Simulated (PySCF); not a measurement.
# C2H4BBr: core binding energies at several levels of theory

Aim: compute the core binding energies of C2H4BBr (`B/C=C\Br`) at several levels, and see how far they spread and what each costs.

Programs: PySCF 2.14.0, with density-fitted response routines of our own. Each step states its level of theory. These are calculated values for one molecule in the gas phase, unless marked as measured. Atoms are numbered from 0 throughout.

### 1 Starting geometry

8 atoms, charge 0, multiplicity 1; geometry from: GFN2-xTB. The atoms were then displaced at random by about 0.01 Å, so the start is not that level's minimum.

Bonds of the start (Å): B0–C1 1.51, C1–C2 1.32, C2–Br3 1.90, B0–H4 1.17, B0–H5 1.20, C1–H6 1.08, C2–H7 1.11.

### 2 Optimising the geometry at PBE0-D3(BJ)/def2-SVP

The job: settings as JSON, then the geometry in Å.

```
{"job": {"xc": "PBE0", "basis": "def2-SVP", "d3": "d3bj", "grid": 1, "shake": 0.01, "kind": "geom"}, "charge": 0, "multiplicity": 1}
B     -1.316200     0.107070     0.027330
C      0.031310    -0.573590     0.045060
C      1.218900     0.000230    -0.058890
Br     1.574700     1.858450    -0.210120
H     -2.285500    -0.464170     0.360980
H     -1.438890     1.241240    -0.347430
H      0.082740    -1.650680     0.160130
H      2.188070    -0.537690    -0.029530
```

Launch:

```bash
$ OMP_NUM_THREADS=1 python probes_run.py task.json out
```

This one command runs all jobs of the session in turn.

Log:

```text
step   0  E = -2676.75639027  max force = 0.036215
step   1  E = -2676.75892825  max force = 0.004088
step   2  E = -2676.75903674  max force = 0.001198
step   3  E = -2676.75901497  max force = 0.001722
step   4  E = -2676.75907498  max force = 0.000666
step   5  E = -2676.75909539  max force = 0.000692
step   6  E = -2676.75910193  max force = 0.000376
optimisation converged
```

Wall time 20 s (1 thread of Arm Neoverse V2, shared host); peak memory 0.38 GiB.

Step by step:

```
step  energy from step 0 (eV)  largest force component (eV/Å)
   0                   0.0000                          1.8623
   1                  -0.0691                          0.2102
   2                  -0.0720                          0.0616
   3                  -0.0714                          0.0885
   4                  -0.0731                          0.0342
   5                  -0.0736                          0.0356
   6                  -0.0738                          0.0193
```

Distances of close pairs at the start and the end, largest changes first:

```
  bond  before (Å)  after (Å)  change (Å)
 B0–H4       1.174      1.208      +0.035
 B0–C1       1.510      1.541      +0.032
C2–Br3       1.898      1.871      -0.027
 C1–C2       1.323      1.346      +0.023
 C2–H7       1.109      1.094      -0.014
 C1–H6       1.084      1.098      +0.013
 B0–H5       1.201      1.206      +0.006
```

The final coordinates are the input of the step that follows.

```
                         at the end point                 value
rotational constants (GHz, main isotopes)  14.117, 2.555, 2.163
                        dipole moment (D)                  1.50
```

### 3 Core-electron binding energies: SCAN, X2C

The job: settings as JSON, then the geometry in Å.

```
{"job": {"kind": "xps"}, "charge": 0, "multiplicity": 1}
B     -1.333547     0.134974     0.052712
C      0.039512    -0.562815     0.111726
C      1.245593    -0.000433    -0.093298
Br     1.573990     1.793254    -0.511745
H     -2.335448    -0.489636     0.310544
H     -1.419537     1.299896    -0.249162
H      0.099018    -1.633389     0.346815
H      2.182559    -0.562645    -0.030894
```

Level: delta-SCF UKS SCAN, pcX-2 on the ionised atom, pcseg-1 elsewhere, spin-free X2C.

Log:

```text
ground state, core basis on atom 0 (B), 120 functions
  cycle   1  E = -2701.98476488  |g| = 3.65e-01
  cycle   2  E = -2701.87318293  |g| = 6.89e-01
  cycle   3  E = -2702.01816025  |g| = 1.40e-01
  cycle   4  E = -2702.02381580  |g| = 4.09e-02
  cycle   5  E = -2702.02423069  |g| = 1.72e-02
  cycle   6  E = -2702.02433533  |g| = 2.70e-03
  cycle   7  E = -2702.02433270  |g| = 1.21e-03
  cycle   8  E = -2702.02433240  |g| = 3.60e-04
  E(ground) = -2702.17328454 Eh
hole in B 1s of atom 0
  cycle   1  E = -2694.41321951  |g| = 1.15e+00
  cycle   2  E = -2692.67264271  |g| = 1.87e+00
  cycle   3  E = -2694.60089762  |g| = 5.22e-01
  cycle   4  E = -2694.72237326  |g| = 3.77e-01
  cycle   5  E = -2694.83761000  |g| = 5.10e-02
  cycle   6  E = -2694.83862189  |g| = 5.62e-02
  cycle   7  E = -2694.84048814  |g| = 4.16e-02
  cycle   8  E = -2694.84185478  |g| = 2.78e-02
  cycle   9  E = -2694.84259424  |g| = 1.69e-02
  cycle  10  E = -2694.84300116  |g| = 6.31e-03
  cycle  11  E = -2694.84303333  |g| = 2.08e-03
  cycle  12  E = -2694.84303742  |g| = 7.73e-04
  cycle  13  E = -2694.84303974  |g| = 4.59e-04
  E(ion) = -2694.99053232 Eh   <S^2> = 1.1226   hole on atom = 1.000   binding energy = 195.453 eV
ground state, core basis on atom 1 (C), 120 functions
  cycle   1  E = -2702.03373499  |g| = 5.86e-02
  cycle   2  E = -2702.03324305  |g| = 4.57e-02
  cycle   3  E = -2702.03315324  |g| = 4.86e-02
  cycle   4  E = -2702.03384874  |g| = 4.30e-03
  cycle   5  E = -2702.03385466  |g| = 8.27e-04
  cycle   6  E = -2702.03385542  |g| = 1.59e-04
  E(ground) = -2702.18171554 Eh
hole in C 1s of atom 1
  cycle   1  E = -2690.78163431  |g| = 1.51e+00
  cycle   2  E = -2689.38202510  |g| = 2.11e+00
  cycle   3  E = -2691.14264051  |g| = 5.81e-01
  cycle   4  E = -2691.22104426  |g| = 4.94e-01
  cycle   5  E = -2691.35857291  |g| = 1.10e-01
  cycle   6  E = -2691.36357278  |g| = 2.94e-02
  cycle   7  E = -2691.36408649  |g| = 9.69e-03
  cycle   8  E = -2691.36417345  |g| = 3.06e-03
  cycle   9  E = -2691.36418821  |g| = 1.74e-03
  cycle  10  E = -2691.36419470  |g| = 7.02e-04
  cycle  11  E = -2691.36419545  |g| = 2.13e-04
  E(ion) = -2691.51043506 Eh   <S^2> = 0.7835   hole on atom = 1.000   binding energy = 290.380 eV
ground state, core basis on atom 2 (C), 120 functions
  cycle   1  E = -2702.03702967  |g| = 6.03e-02
  cycle   2  E = -2702.03658379  |g| = 4.64e-02
  cycle   3  E = -2702.03655737  |g| = 4.64e-02
  cycle   4  E = -2702.03716850  |g| = 8.51e-03
  cycle   5  E = -2702.03719164  |g| = 1.60e-03
  cycle   6  E = -2702.03719199  |g| = 2.94e-04
  E(ground) = -2702.18486996 Eh
hole in C 1s of atom 2
  cycle   1  E = -2690.70625939  |g| = 1.51e+00
  cycle   2  E = -2688.36376934  |g| = 2.38e+00
  cycle   3  E = -2691.05968214  |g| = 6.27e-01
  cycle   4  E = -2691.24511819  |g| = 2.84e-01
  cycle   5  E = -2691.25412131  |g| = 2.57e-01
  cycle   6  E = -2691.29960537  |g| = 3.35e-02
  cycle   7  E = -2691.30031029  |g| = 1.79e-02
  cycle   8  E = -2691.30060449  |g| = 8.14e-03
  cycle   9  E = -2691.30076113  |g| = 5.72e-03
  cycle  10  E = -2691.30088474  |g| = 3.64e-03
  cycle  11  E = -2691.30093697  |g| = 2.04e-03
  cycle  12  E = -2691.30094961  |g| = 8.61e-04
  cycle  13  E = -2691.30095058  |g| = 3.32e-04
  E(ion) = -2691.44514527 Eh   <S^2> = 0.8720   hole on atom = 1.000   binding energy = 292.243 eV
```

It took 11 s on 1 thread of Arm Neoverse V2, shared host; peak memory 0.39 GiB.

The holes in one table. −ε is the ground-state orbital energy:

```
     hole  stands for             environment          ΔSCF (eV)  −ε (eV)   ⟨S²⟩
B1s on B0          B0  boron bonded to C, 2 H  195.45 (doubtful)    180.2  1.123
C1s on C1          C1               alkene CH             290.38    273.8  0.784
C1s on C2          C2  alkene CH bonded to Br  292.24 (doubtful)    276.0  0.872
```

Doubtful: the ion did not converge, its hole moved, or its ⟨S²⟩ is well above 0.75.

### 4 X-ray photoelectron lines: B3LYP, X2C

The job, as its differences from that of step 3:

```diff
@@ -1,2 +1,2 @@
-{"job": {"kind": "xps"}, "charge": 0, "multiplicity": 1}
+{"job": {"kind": "xps", "xc": "B3LYP"}, "charge": 0, "multiplicity": 1}
 B     -1.333547     0.134974     0.052712
```

Level: delta-SCF UKS B3LYP, pcX-2 on the ionised atom, pcseg-1 elsewhere, spin-free X2C.

Log:

```text
ground state, core basis on atom 0 (B), 120 functions
  cycle   1  E = -2702.11184790  |g| = 3.45e-01
  cycle   2  E = -2702.03971779  |g| = 6.24e-01
  cycle   3  E = -2702.14499496  |g| = 7.62e-02
  cycle   4  E = -2702.14655482  |g| = 2.21e-02
  cycle   5  E = -2702.14666486  |g| = 9.64e-03
  cycle   6  E = -2702.14669562  |g| = 1.55e-03
  cycle   7  E = -2702.14669715  |g| = 3.37e-04
  E(ground) = -2702.15040910 Eh
hole in B 1s of atom 0
  cycle   1  E = -2694.52061637  |g| = 1.15e+00
  cycle   2  E = -2692.97758427  |g| = 1.80e+00
  cycle   3  E = -2694.75626719  |g| = 4.82e-01
  cycle   4  E = -2694.90142662  |g| = 2.55e-01
  cycle   5  E = -2694.94618946  |g| = 6.21e-02
  cycle   6  E = -2694.94806212  |g| = 3.10e-02
  cycle   7  E = -2694.94876924  |g| = 8.35e-03
  cycle   8  E = -2694.94903052  |g| = 5.72e-03
  cycle   9  E = -2694.94930209  |g| = 6.23e-03
  cycle  10  E = -2694.94937527  |g| = 3.99e-03
  cycle  11  E = -2694.94938831  |g| = 1.48e-03
  cycle  12  E = -2694.94938870  |g| = 2.59e-04
  E(ion) = -2694.95306519 Eh   <S^2> = 0.9127   hole on atom = 1.000   binding energy = 195.850 eV
ground state, core basis on atom 1 (C), 120 functions
  cycle   1  E = -2702.15392056  |g| = 4.24e-02
  cycle   2  E = -2702.15384806  |g| = 2.16e-02
  cycle   3  E = -2702.15383703  |g| = 2.23e-02
  cycle   4  E = -2702.15397374  |g| = 3.85e-03
  cycle   5  E = -2702.15397718  |g| = 5.79e-04
  cycle   6  E = -2702.15397756  |g| = 5.70e-05
  E(ground) = -2702.15772590 Eh
hole in C 1s of atom 1
  cycle   1  E = -2690.90624800  |g| = 1.52e+00
  cycle   2  E = -2689.82452520  |g| = 2.01e+00
  cycle   3  E = -2691.34731831  |g| = 4.65e-01
  cycle   4  E = -2691.39459949  |g| = 3.86e-01
  cycle   5  E = -2691.47729227  |g| = 7.83e-02
  cycle   6  E = -2691.47996422  |g| = 1.59e-02
  cycle   7  E = -2691.48011930  |g| = 3.51e-03
  cycle   8  E = -2691.48013271  |g| = 1.30e-03
  cycle   9  E = -2691.48013667  |g| = 6.24e-04
  cycle  10  E = -2691.48013858  |g| = 2.04e-04
  E(ion) = -2691.48389414 Eh   <S^2> = 0.7667   hole on atom = 1.000   binding energy = 290.450 eV
ground state, core basis on atom 2 (C), 120 functions
  cycle   1  E = -2702.15677307  |g| = 4.55e-02
  cycle   2  E = -2702.15644168  |g| = 4.17e-02
  cycle   3  E = -2702.15670897  |g| = 2.65e-02
  cycle   4  E = -2702.15689425  |g| = 2.04e-03
  cycle   5  E = -2702.15689386  |g| = 4.93e-04
  E(ground) = -2702.16068681 Eh
hole in C 1s of atom 2
  cycle   1  E = -2690.83016528  |g| = 1.52e+00
  cycle   2  E = -2689.73096875  |g| = 2.11e+00
  cycle   3  E = -2691.33446808  |g| = 4.14e-01
  cycle   4  E = -2691.39127437  |g| = 2.17e-01
  cycle   5  E = -2691.41179394  |g| = 7.15e-02
  cycle   6  E = -2691.41502424  |g| = 1.32e-02
  cycle   7  E = -2691.41519627  |g| = 4.36e-03
  cycle   8  E = -2691.41526151  |g| = 2.58e-03
  cycle   9  E = -2691.41530193  |g| = 1.47e-03
  cycle  10  E = -2691.41530812  |g| = 4.47e-04
  E(ion) = -2691.41903627 Eh   <S^2> = 0.7928   hole on atom = 1.000   binding energy = 292.295 eV
```

Wall time 14 s (1 thread of Arm Neoverse V2, shared host); peak memory 0.46 GiB.

The holes in one table. −ε is the ground-state orbital energy:

```
     hole  stands for             environment          ΔSCF (eV)  −ε (eV)   ⟨S²⟩
B1s on B0          B0  boron bonded to C, 2 H  195.85 (doubtful)    183.8  0.913
C1s on C1          C1               alkene CH             290.45    277.2  0.767
C1s on C2          C2  alkene CH bonded to Br             292.30    279.3  0.793
```

Doubtful: the ion did not converge, its hole moved, or its ⟨S²⟩ is well above 0.75.

### 5 X-ray photoelectron lines: PBE0, X2C

The job, as its differences from that of step 4:

```diff
@@ -1,2 +1,2 @@
-{"job": {"kind": "xps", "xc": "B3LYP"}, "charge": 0, "multiplicity": 1}
+{"job": {"kind": "xps", "xc": "PBE0"}, "charge": 0, "multiplicity": 1}
 B     -1.333547     0.134974     0.052712
```

Method: delta-SCF UKS PBE0, pcX-2 on the ionised atom, pcseg-1 elsewhere, spin-free X2C.

Log:

```text
ground state, core basis on atom 0 (B), 120 functions
  cycle   1  E = -2701.63448941  |g| = 3.30e-01
  cycle   2  E = -2701.57660930  |g| = 5.79e-01
  cycle   3  E = -2701.66603234  |g| = 5.24e-02
  cycle   4  E = -2701.66676482  |g| = 1.65e-02
  cycle   5  E = -2701.66683677  |g| = 4.99e-03
  cycle   6  E = -2701.66684448  |g| = 1.50e-03
  cycle   7  E = -2701.66684532  |g| = 2.76e-04
  E(ground) = -2701.66982014 Eh
hole in B 1s of atom 0
  cycle   1  E = -2694.06436843  |g| = 1.16e+00
  cycle   2  E = -2692.69123407  |g| = 1.70e+00
  cycle   3  E = -2694.30522704  |g| = 4.73e-01
  cycle   4  E = -2694.46116196  |g| = 2.10e-01
  cycle   5  E = -2694.48846868  |g| = 7.08e-02
  cycle   6  E = -2694.49127314  |g| = 2.96e-02
  cycle   7  E = -2694.49215457  |g| = 1.43e-02
  cycle   8  E = -2694.49254818  |g| = 1.26e-02
  cycle   9  E = -2694.49306340  |g| = 7.85e-03
  cycle  10  E = -2694.49348539  |g| = 6.38e-03
  cycle  11  E = -2694.49351455  |g| = 1.75e-03
  cycle  12  E = -2694.49351694  |g| = 4.18e-04
  E(ion) = -2694.49646477 Eh   <S^2> = 1.0124   hole on atom = 1.000   binding energy = 195.197 eV
ground state, core basis on atom 1 (C), 120 functions
  cycle   1  E = -2701.67506066  |g| = 5.80e-02
  cycle   2  E = -2701.67504046  |g| = 1.56e-02
  cycle   3  E = -2701.67499795  |g| = 1.92e-02
  cycle   4  E = -2701.67510132  |g| = 2.14e-03
  cycle   5  E = -2701.67510474  |g| = 4.36e-04
  E(ground) = -2701.67812716 Eh
hole in C 1s of atom 1
  cycle   1  E = -2690.44565038  |g| = 1.52e+00
  cycle   2  E = -2689.58590498  |g| = 1.87e+00
  cycle   3  E = -2690.91024620  |g| = 4.24e-01
  cycle   4  E = -2690.96366864  |g| = 3.08e-01
  cycle   5  E = -2691.01674335  |g| = 7.25e-02
  cycle   6  E = -2691.01913207  |g| = 1.22e-02
  cycle   7  E = -2691.01923948  |g| = 3.23e-03
  cycle   8  E = -2691.01925934  |g| = 1.61e-03
  cycle   9  E = -2691.01926613  |g| = 7.16e-04
  cycle  10  E = -2691.01926730  |g| = 2.26e-04
  E(ion) = -2691.02230336 Eh   <S^2> = 0.7735   hole on atom = 1.000   binding energy = 289.960 eV
ground state, core basis on atom 2 (C), 120 functions
  cycle   1  E = -2701.67865104  |g| = 6.16e-02
  cycle   2  E = -2701.67833715  |g| = 4.19e-02
  cycle   3  E = -2701.67844894  |g| = 3.64e-02
  cycle   4  E = -2701.67879650  |g| = 1.41e-03
  cycle   5  E = -2701.67879718  |g| = 1.31e-04
  E(ground) = -2701.68180706 Eh
hole in C 1s of atom 2
  cycle   1  E = -2690.36893051  |g| = 1.52e+00
  cycle   2  E = -2689.45309413  |g| = 1.98e+00
  cycle   3  E = -2690.87746898  |g| = 4.01e-01
  cycle   4  E = -2690.93559998  |g| = 1.90e-01
  cycle   5  E = -2690.95152460  |g| = 5.90e-02
  cycle   6  E = -2690.95374860  |g| = 1.19e-02
  cycle   7  E = -2690.95395300  |g| = 5.53e-03
  cycle   8  E = -2690.95409503  |g| = 3.52e-03
  cycle   9  E = -2690.95419106  |g| = 1.96e-03
  cycle  10  E = -2690.95420028  |g| = 5.54e-04
  cycle  11  E = -2690.95420187  |g| = 2.02e-04
  E(ion) = -2690.95714159 Eh   <S^2> = 0.8210   hole on atom = 1.000   binding energy = 291.833 eV
```

Wall time 14 s (1 thread of Arm Neoverse V2, shared host); peak memory 0.46 GiB.

The holes in one table. −ε is the ground-state orbital energy:

```
     hole  stands for             environment          ΔSCF (eV)  −ε (eV)   ⟨S²⟩
B1s on B0          B0  boron bonded to C, 2 H  195.20 (doubtful)    184.8  1.012
C1s on C1          C1               alkene CH             289.96    278.6  0.773
C1s on C2          C2  alkene CH bonded to Br             291.83    280.8  0.821
```

Doubtful: the ion did not converge, its hole moved, or its ⟨S²⟩ is well above 0.75.

### 6 Core-electron binding energies: PBE, X2C

The job, as its differences from that of step 5:

```diff
@@ -1,2 +1,2 @@
-{"job": {"kind": "xps", "xc": "PBE0"}, "charge": 0, "multiplicity": 1}
+{"job": {"kind": "xps", "xc": "PBE"}, "charge": 0, "multiplicity": 1}
 B     -1.333547     0.134974     0.052712
```

With the program's defaults for keys left out, this is: delta-SCF UKS PBE, pcX-2 on the ionised atom, pcseg-1 elsewhere, spin-free X2C.

Log:

```text
ground state, core basis on atom 0 (B), 120 functions
  cycle   1  E = -2701.52652921  |g| = 3.88e-01
  cycle   2  E = -2701.34555658  |g| = 8.48e-01
  cycle   3  E = -2701.56342135  |g| = 1.74e-01
  cycle   4  E = -2701.57215377  |g| = 4.83e-02
  cycle   5  E = -2701.57265063  |g| = 2.45e-02
  cycle   6  E = -2701.57284556  |g| = 3.73e-03
  cycle   7  E = -2701.57284826  |g| = 9.87e-04
  cycle   8  E = -2701.57284946  |g| = 2.47e-04
  E(ground) = -2701.57697274 Eh
hole in B 1s of atom 0
  cycle   1  E = -2693.98453970  |g| = 1.16e+00
  cycle   2  E = -2691.63185963  |g| = 2.05e+00
  cycle   3  E = -2694.03558827  |g| = 6.89e-01
  cycle   4  E = -2694.32761141  |g| = 3.61e-01
  cycle   5  E = -2694.41237411  |g| = 1.11e-01
  cycle   6  E = -2694.41373615  |g| = 8.13e-02
  cycle   7  E = -2694.41854083  |g| = 2.61e-02
  cycle   8  E = -2694.41885643  |g| = 1.76e-02
  cycle   9  E = -2694.41913035  |g| = 4.35e-03
  cycle  10  E = -2694.41918298  |g| = 3.01e-03
  cycle  11  E = -2694.41919136  |g| = 8.78e-04
  cycle  12  E = -2694.41919111  |g| = 1.24e-04
  E(ion) = -2694.42327663 Eh   <S^2> = 0.9294   hole on atom = 1.000   binding energy = 194.662 eV
ground state, core basis on atom 1 (C), 120 functions
  cycle   1  E = -2701.58030715  |g| = 7.25e-02
  cycle   2  E = -2701.58006378  |g| = 3.30e-02
  cycle   3  E = -2701.57935598  |g| = 5.83e-02
  cycle   4  E = -2701.58034783  |g| = 1.02e-02
  cycle   5  E = -2701.58037809  |g| = 1.60e-03
  cycle   6  E = -2701.58037968  |g| = 2.04e-04
  E(ground) = -2701.58455102 Eh
hole in C 1s of atom 1
  cycle   1  E = -2690.36443782  |g| = 1.53e+00
  cycle   2  E = -2688.46083049  |g| = 2.38e+00
  cycle   3  E = -2690.66081234  |g| = 6.47e-01
  cycle   4  E = -2690.67999298  |g| = 6.79e-01
  cycle   5  E = -2690.93460391  |g| = 9.67e-02
  cycle   6  E = -2690.93780746  |g| = 4.37e-02
  cycle   7  E = -2690.93865880  |g| = 1.40e-02
  cycle   8  E = -2690.93882520  |g| = 2.23e-03
  cycle   9  E = -2690.93882923  |g| = 4.96e-04
  E(ion) = -2690.94300939 Eh   <S^2> = 0.7666   hole on atom = 1.000   binding energy = 289.571 eV
ground state, core basis on atom 2 (C), 120 functions
  cycle   1  E = -2701.58321120  |g| = 7.62e-02
  cycle   2  E = -2701.58193557  |g| = 7.31e-02
  cycle   3  E = -2701.58181360  |g| = 7.52e-02
  cycle   4  E = -2701.58339611  |g| = 6.90e-03
  cycle   5  E = -2701.58341223  |g| = 1.55e-03
  cycle   6  E = -2701.58341378  |g| = 4.02e-04
  E(ground) = -2701.58758168 Eh
hole in C 1s of atom 2
  cycle   1  E = -2690.29167287  |g| = 1.53e+00
  cycle   2  E = -2687.50703896  |g| = 2.60e+00
  cycle   3  E = -2690.61632100  |g| = 6.47e-01
  cycle   4  E = -2690.75192944  |g| = 4.39e-01
  cycle   5  E = -2690.78502372  |g| = 3.53e-01
  cycle   6  E = -2690.87356966  |g| = 4.46e-02
  cycle   7  E = -2690.87409916  |g| = 3.12e-02
  cycle   8  E = -2690.87476727  |g| = 5.53e-03
  cycle   9  E = -2690.87478679  |g| = 1.72e-03
  cycle  10  E = -2690.87479119  |g| = 8.97e-04
  cycle  11  E = -2690.87479476  |g| = 2.90e-04
  E(ion) = -2690.87887114 Eh   <S^2> = 0.7844   hole on atom = 1.000   binding energy = 291.399 eV
```

Run time: 7 s. Hardware: 1 thread of Arm Neoverse V2, shared host; peak memory 0.46 GiB.

The holes in one table. −ε is the ground-state orbital energy:

```
     hole  stands for             environment          ΔSCF (eV)  −ε (eV)   ⟨S²⟩
B1s on B0          B0  boron bonded to C, 2 H  194.66 (doubtful)    177.1  0.929
C1s on C1          C1               alkene CH             289.57    269.3  0.767
C1s on C2          C2  alkene CH bonded to Br             291.40    271.4  0.784
```

Doubtful: the ion did not converge, its hole moved, or its ⟨S²⟩ is well above 0.75.

[end of part 1 of 2]
